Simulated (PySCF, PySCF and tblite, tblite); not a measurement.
# C5H9NO2: a path driven as rotation about a bond, and NMR exchange, part 2 of 2

PySCF and tblite. Atoms count from 0.

## (7) Shieldings, saddle of leg 1: BHandHLYP/pcSseg-1

The job: settings as JSON, then the geometry in Å.

```
{"job": {"kind": "nmr", "xc": "BHandHLYP", "basis": "pcSseg-1", "pop": false}, "charge": 0, "multiplicity": 1}
C      2.455478    -1.200705     0.164679
C      1.555125    -0.654254    -0.629063
C      0.948832     0.685399    -0.364206
O      1.472897     1.737140    -0.666018
N     -0.270301     0.639683     0.230153
C     -0.983956     1.819511     0.649466
O     -0.802961    -0.586385     0.630256
C     -1.773860    -1.089250    -0.272385
H      2.908451    -2.152169    -0.058323
H      2.773424    -0.716545     1.072669
H      1.241812    -1.132978    -1.547592
H     -1.934670     1.909537     0.119413
H     -1.167922     1.781766     1.724132
H     -0.352986     2.672542     0.409448
H     -2.659962    -0.448898    -0.305703
H     -2.044549    -2.065260     0.123154
H     -1.364852    -1.199134    -1.280080
```

The log of the run:

```text
coarse grid: 14248 points
cycle   1  E = -400.5418626609  dE =  1.438e+00  |g| = 9.469e-01  |ddm| = 3.579e+00
cycle   2  E = -400.2813605935  dE =  2.605e-01  |g| = 1.546e+00  |ddm| = 1.857e+00
cycle   3  E = -400.7198142411  dE = -4.385e-01  |g| = 1.189e-01  |ddm| = 1.273e+00
cycle   4  E = -400.7219000386  dE = -2.086e-03  |g| = 8.045e-02  |ddm| = 1.477e-01
cycle   5  E = -400.7230669966  dE = -1.167e-03  |g| = 1.390e-02  |ddm| = 5.970e-02
cycle   6  E = -400.7231102602  dE = -4.326e-05  |g| = 4.534e-03  |ddm| = 1.373e-02
cycle   7  E = -400.7231164500  dE = -6.190e-06  |g| = 1.520e-03  |ddm| = 6.398e-03
final grid: 137800 points
cycle   8  E = -400.7781193345  dE = -1.945e-05  |g| = 4.064e-03  |ddm| = 1.376e-02
cycle   9  E = -400.7781184950  dE =  8.395e-07  |g| = 4.861e-03  |ddm| = 6.027e-03
cycle  10  E = -400.7781230698  dE = -4.575e-06  |g| = 8.291e-04  |ddm| = 3.593e-03
cycle  11  E = -400.7781232011  dE = -1.313e-07  |g| = 1.734e-04  |ddm| = 6.175e-04
cycle  12  E = -400.7781232077  dE = -6.694e-09  |g| = 9.042e-05  |ddm| = 2.339e-04
cycle  13  E = -400.7781232094  dE = -1.700e-09  |g| = 2.023e-05  |ddm| = 7.452e-05
cycle  14  E = -400.7781232096  dE = -1.428e-10  |g| = 7.775e-06  |ddm| = 3.865e-05
converged SCF energy = -400.7781232096

GIAO shielding tensors (ppm)
atom      isotropic    diamagn.    paramagn.     s11        s22        s33       span
  0 C       58.489     251.837    -193.349    -65.331     69.075    171.723    237.054
  1 C       44.193     258.635    -214.442    -84.227     65.805    151.000    235.228
  2 C       10.876     247.116    -236.241    -74.876     22.262     85.242    160.118
  3 O      -80.995     401.294    -482.290   -402.784   -160.401    320.200    722.984
  4 N       59.293     329.830    -270.537     -9.966     76.029    111.816    121.783
  5 C      157.647     243.718     -86.071    133.033    154.466    185.441     52.408
  6 O      206.836     395.923    -189.086     86.737    174.309    359.463    272.726
  7 C      126.172     244.832    -118.660     89.153    108.181    181.181     92.028
  8 H       26.269      28.632      -2.363     23.067     25.895     29.845      6.778
  9 H       26.339      30.793      -4.454     22.262     25.757     30.999      8.736
 10 H       25.464      31.488      -6.024     23.008     25.402     27.983      4.975
 11 H       28.987      29.981      -0.994     23.705     28.117     35.138     11.432
 12 H       29.267      29.598      -0.332     24.500     27.348     35.952     11.452
 13 H       27.278      29.915      -2.637     22.225     27.432     32.177      9.952
 14 H       27.990      30.594      -2.604     23.685     26.770     33.517      9.833
 15 H       28.206      29.779      -1.572     24.865     25.178     34.576      9.710
 16 H       28.641      31.377      -2.736     24.407     27.889     33.628      9.221
```

Wall time 47 s (1 thread of Arm Neoverse N1, shared host); peak memory 0.85 GiB.

In short: HOMO -8.38 eV, LUMO 1.21 eV; dipole 3.83 D.

The fields below are evaluated on a grid from the run's orbitals.

Frontier orbitals at BHandHLYP/pcSseg-1, with the share of their density that lies nearest to each atom:

```csv
orbital,energy (eV),lies on
HOMO,-8.38,N4 44 %; O3 26 %; O6 10 %
LUMO,1.21,"C0, C1 about 28 % each; H8, H9, H10 about 9 % each"
```

ELF in a plane through or near 6 of the atoms.

Values, 10 rows by 14 columns:
```
0.00 0.00 0.00 0.00 0.00 0.00 0.00 0.00 0.00 0.00 0.00 0.00 0.00 0.00
0.00 0.00 0.00 0.00 0.00 0.00 0.00 0.00 0.00 0.00 0.00 0.00 0.00 0.00
0.00 0.00 0.00 0.00 0.00 0.11 0.36 0.11 0.47 0.88 0.01 0.00 0.00 0.00
0.00 0.00 0.00 0.09 0.02 0.16 0.68 0.13 0.92 0.88 0.12 0.01 0.00 0.00
0.00 0.00 0.10 0.53 0.82 0.55 0.10 0.82 0.82 0.95 1.00 0.62 0.00 0.00
0.00 0.00 0.70 0.77 0.71 0.22 0.20 0.46 0.45 0.04 0.33 0.02 0.00 0.00
0.00 0.00 0.41 0.37 0.04 0.30 0.01 0.32 0.39 1.00 0.97 0.00 0.00 0.00
0.00 0.00 0.00 0.00 0.00 0.00 0.03 0.46 0.49 0.69 0.64 0.00 0.00 0.00
0.00 0.00 0.00 0.00 0.00 0.00 0.00 0.06 0.20 0.01 0.00 0.00 0.00 0.00
0.00 0.00 0.00 0.00 0.00 0.00 0.00 0.00 0.00 0.00 0.00 0.00 0.00 0.00
```
The map spans 12.3 Å across and 10.6 Å up, centred on the molecule. Atoms in the plane (x, y in Å): C1 (-1.7, 0.0), C2 (-0.6, 0.9), C7 (1.1, -1.8), H11 (2.6, 0.8), H13 (1.6, 2.2), H14 (2.1, -1.7).

On the surface of density 0.002 e/bohr³ the electrostatic potential runs from -2.12 V near O3 to 1.12 V near H16.

## (8) Shieldings, end: BHandHLYP/pcSseg-1

The job: settings as JSON, then the geometry in Å.

```
{"job": {"kind": "nmr", "xc": "BHandHLYP", "basis": "pcSseg-1", "pop": false}, "charge": 0, "multiplicity": 1}
C      1.982260    -1.375781     0.125181
C      1.635225    -0.490417    -0.794156
C      0.905062     0.773244    -0.522049
O      1.253997     1.834696    -1.004910
N     -0.175046     0.703923     0.299929
C     -0.947980     1.868824     0.653069
O     -0.652419    -0.508096     0.793461
C     -1.554161    -1.152918    -0.089469
H      2.575662    -2.240264    -0.124000
H      1.692375    -1.271301     1.156822
H      1.972320    -0.579915    -1.818293
H     -1.950091     1.821475     0.220423
H     -1.025612     1.942005     1.738473
H     -0.422719     2.734436     0.256339
H     -2.442419    -0.542464    -0.274960
H     -1.841626    -2.068860     0.421097
H     -1.069410    -1.395272    -1.039642
```

The log of the run:

```text
coarse grid: 14248 points
cycle   1  E = -400.5452695746  dE =  1.442e+00  |g| = 9.457e-01  |ddm| = 3.585e+00
cycle   2  E = -400.2812220260  dE =  2.640e-01  |g| = 1.549e+00  |ddm| = 1.881e+00
cycle   3  E = -400.7226378738  dE = -4.414e-01  |g| = 1.216e-01  |ddm| = 1.303e+00
cycle   4  E = -400.7248266747  dE = -2.189e-03  |g| = 8.271e-02  |ddm| = 1.516e-01
cycle   5  E = -400.7260765835  dE = -1.250e-03  |g| = 1.411e-02  |ddm| = 6.185e-02
cycle   6  E = -400.7261233480  dE = -4.676e-05  |g| = 4.725e-03  |ddm| = 1.456e-02
cycle   7  E = -400.7261303374  dE = -6.989e-06  |g| = 1.573e-03  |ddm| = 6.907e-03
final grid: 137800 points
cycle   8  E = -400.7817682029  dE = -1.933e-05  |g| = 4.076e-03  |ddm| = 1.410e-02
cycle   9  E = -400.7817673583  dE =  8.447e-07  |g| = 4.878e-03  |ddm| = 6.380e-03
cycle  10  E = -400.7817719788  dE = -4.621e-06  |g| = 8.439e-04  |ddm| = 3.691e-03
cycle  11  E = -400.7817721142  dE = -1.354e-07  |g| = 1.702e-04  |ddm| = 6.223e-04
cycle  12  E = -400.7817721209  dE = -6.663e-09  |g| = 8.172e-05  |ddm| = 2.362e-04
cycle  13  E = -400.7817721223  dE = -1.403e-09  |g| = 2.229e-05  |ddm| = 6.963e-05
cycle  14  E = -400.7817721224  dE = -1.511e-10  |g| = 7.881e-06  |ddm| = 4.038e-05
converged SCF energy = -400.7817721224

GIAO shielding tensors (ppm)
atom      isotropic    diamagn.    paramagn.     s11        s22        s33       span
  0 C       49.654     254.749    -205.095    -79.662     57.709    170.914    250.577
  1 C       48.788     257.311    -208.523    -70.212     72.034    144.542    214.754
  2 C       12.659     246.733    -234.074    -72.206     22.504     87.680    159.886
  3 O      -77.803     401.497    -479.300   -398.019   -166.335    330.944    728.962
  4 N       61.035     328.908    -267.873    -11.939     75.849    119.196    131.136
  5 C      157.683     243.408     -85.726    136.207    152.324    184.517     48.311
  6 O      214.690     396.106    -181.416    103.565    181.126    359.379    255.814
  7 C      127.583     245.394    -117.811     91.468    110.405    180.877     89.410
  8 H       25.794      28.615      -2.821     22.673     25.918     28.791      6.118
  9 H       25.622      32.681      -7.059     21.317     25.080     30.470      9.153
 10 H       25.794      30.283      -4.489     24.376     24.946     28.060      3.684
 11 H       29.003      30.002      -0.999     23.779     28.153     35.075     11.296
 12 H       29.192      29.345      -0.153     24.212     27.468     35.895     11.682
 13 H       27.235      29.812      -2.577     21.807     27.508     32.391     10.583
 14 H       28.136      30.890      -2.755     23.906     26.931     33.570      9.664
 15 H       28.454      29.989      -1.534     24.987     25.366     35.009     10.021
 16 H       28.512      31.464      -2.952     24.004     28.356     33.176      9.172
```

Run time: 37 s. Hardware: 1 thread of Arm Neoverse N1, shared host; peak memory 0.85 GiB.

This run: HOMO -8.35 eV, LUMO 0.36 eV; dipole 3.78 D.

## (9) Barriers, rates and exchange

The job: settings as JSON, then the geometry in Å.

```
{"job": {"smiles": "C=CC(=O)N(C)OC", "charge": 0, "mult": 1, "motion": "rotation", "what": "diene or enone", "atoms": [1, 2], "drives": [{"terms": [["t", [0, 1, 2, 3], 0.25], ["t", [0, 1, 2, 4], 0.25], ["t", [10, 1, 2, 3], 0.25], ["t", [10, 1, 2, 4], 0.25]], "by": 180, "n": 12}], "study": "path", "level": {"kind": "nmr", "xc": "BHandHLYP", "basis": "pcSseg-1"}, "fields": [60, 250, 500], "first": 5, "seed": 87, "kind": "path"}, "charge": 0, "multiplicity": 1}
C      2.728154    -1.061599    -0.377918
C      1.500805    -0.872555     0.082659
C      0.935700     0.492829     0.179509
O      1.585207     1.508798     0.012943
N     -0.390512     0.562409     0.483112
C     -1.077081     1.816802     0.661488
O     -1.165290    -0.584828     0.641933
C     -1.814846    -0.986951    -0.553579
H      3.173656    -2.038974    -0.450705
H      3.320428    -0.218679    -0.695359
H      0.877486    -1.687338     0.418336
H     -1.780122     2.002465    -0.154390
H     -1.615135     1.807367     1.610016
H     -0.319834     2.597275     0.668003
H     -2.549595    -0.245584    -0.879337
H     -2.322832    -1.914655    -0.300281
H     -1.093186    -1.164751    -1.356340
```

The log of the run:

```text
stationary points (kcal/mol above the start)
  n  kind          group   xTB      DFT    lowest mode
  0  minimum      C1       0.00     0.00      51.2
  1  saddle       C1       2.79     6.29     -79.6
  2  minimum      C1       1.36     3.63      80.3

GFN2-xTB energies: T/K, barrier G, reaction G (kcal/mol), k forward, k back (1/s)
 150.00     2.62     1.37   4.76e+08   4.75e+10
 200.00     2.69     1.37   4.79e+09   1.52e+11
 250.00     2.77     1.37   1.97e+10   3.13e+11
 298.15     2.86     1.37   4.99e+10   5.05e+11
 350.00     2.96     1.37   1.03e+11   7.37e+11
 400.00     3.07     1.36   1.76e+11   9.72e+11
 500.00     3.30     1.34   3.75e+11   1.45e+12

BHandHLYP/pcSseg-1 + D3(BJ) energies: T/K, barrier G, reaction G (kcal/mol), k forward, k back (1/s)
 150.00     6.12     3.65   3.82e+03   7.93e+08
 200.00     6.19     3.65   7.22e+05   7.07e+09
 250.00     6.27     3.65   1.73e+07   2.69e+10
 298.15     6.36     3.65   1.36e+08   6.45e+10
 350.00     6.46     3.64   6.76e+08   1.28e+11
 400.00     6.57     3.64   2.16e+09    2.1e+11
 500.00     6.80     3.62   1.11e+10   4.25e+11
```

Barriers by level (kcal/mol; entropies in cal/(mol K)). Zero-point and thermal terms come from xTB in every row. ΔG‡ leaves symmetry out; the rate counts one path; effective ΔG‡, where given, is the barrier that would give that rate by Eyring's equation alone:

```csv
level,ΔE‡,with zero-point,ΔH‡,ΔS‡,ΔG‡ (298 K),ΔE of reaction,k at 298 K (1/s),effective ΔG‡
GFN2-xTB,2.79,2.48,2.10,-2.5,2.86,1.36,5e+10,2.86
BHandHLYP/pcSseg-1 + D3(BJ),6.29,5.98,5.60,-2.5,6.36,3.63,1.4e+08,6.36
```

Sites that the driver pairs across this motion, and where their lines would merge (no couplings; faster rotations or exchange between molecules can average them sooner):

```csv
nucleus,sites: shielding (ppm),proton frequency (MHz),spread (Hz),coalescence (K),lines at 298 K
17O,O3: -34.2; O3 (end): -77.8,500,2954,not given,–
13C,C1: 54.3; C1 (end): 48.8,500,697,not given,–
13C,C0: 45.5; C0 (end): 49.7,500,517,not given,–
1H,H10: 25.08; H10 (end): 25.79,500,356,not given,–
1H,H9: 24.95; H9 (end): 25.62,500,334,not given,–
13C,C2: 15.2; C2 (end): 12.7,500,325,not given,–
13C,C7: 125.9; C7 (end): 127.6,500,214,not given,–
17O,O6: 217.0; O6 (end): 214.7,500,157,not given,–
```

A dash: the driver gave no coalescence for this row (it judged the minor form too scarce).

Rows that set an atom against itself at the end compare its shielding in the two forms.

Lines of quadrupolar nuclei are broad, so their coalescence could hardly be seen.

## (10) What came out

The summary covers parts 1 to 2.

```
                             quantity                             value
barrier (BHandHLYP/pcSseg-1 + D3(BJ))  ΔE‡ 6.3, ΔG‡(298 K) 6.4 kcal/mol
                   barrier (GFN2-xTB)                  ΔE‡ 2.8 kcal/mol
                        rate at 298 K                       1.4e+08 s⁻¹
                      end of the path       3.6 kcal/mol from the start
```

**Reading.** DFT puts the top 6.3 kcal/mol above the start (xTB: 2.8); the rate from the DFT barrier is 1.4e+08 s⁻¹ at 298 K. An error of 1.4 kcal/mol changes that rate tenfold.
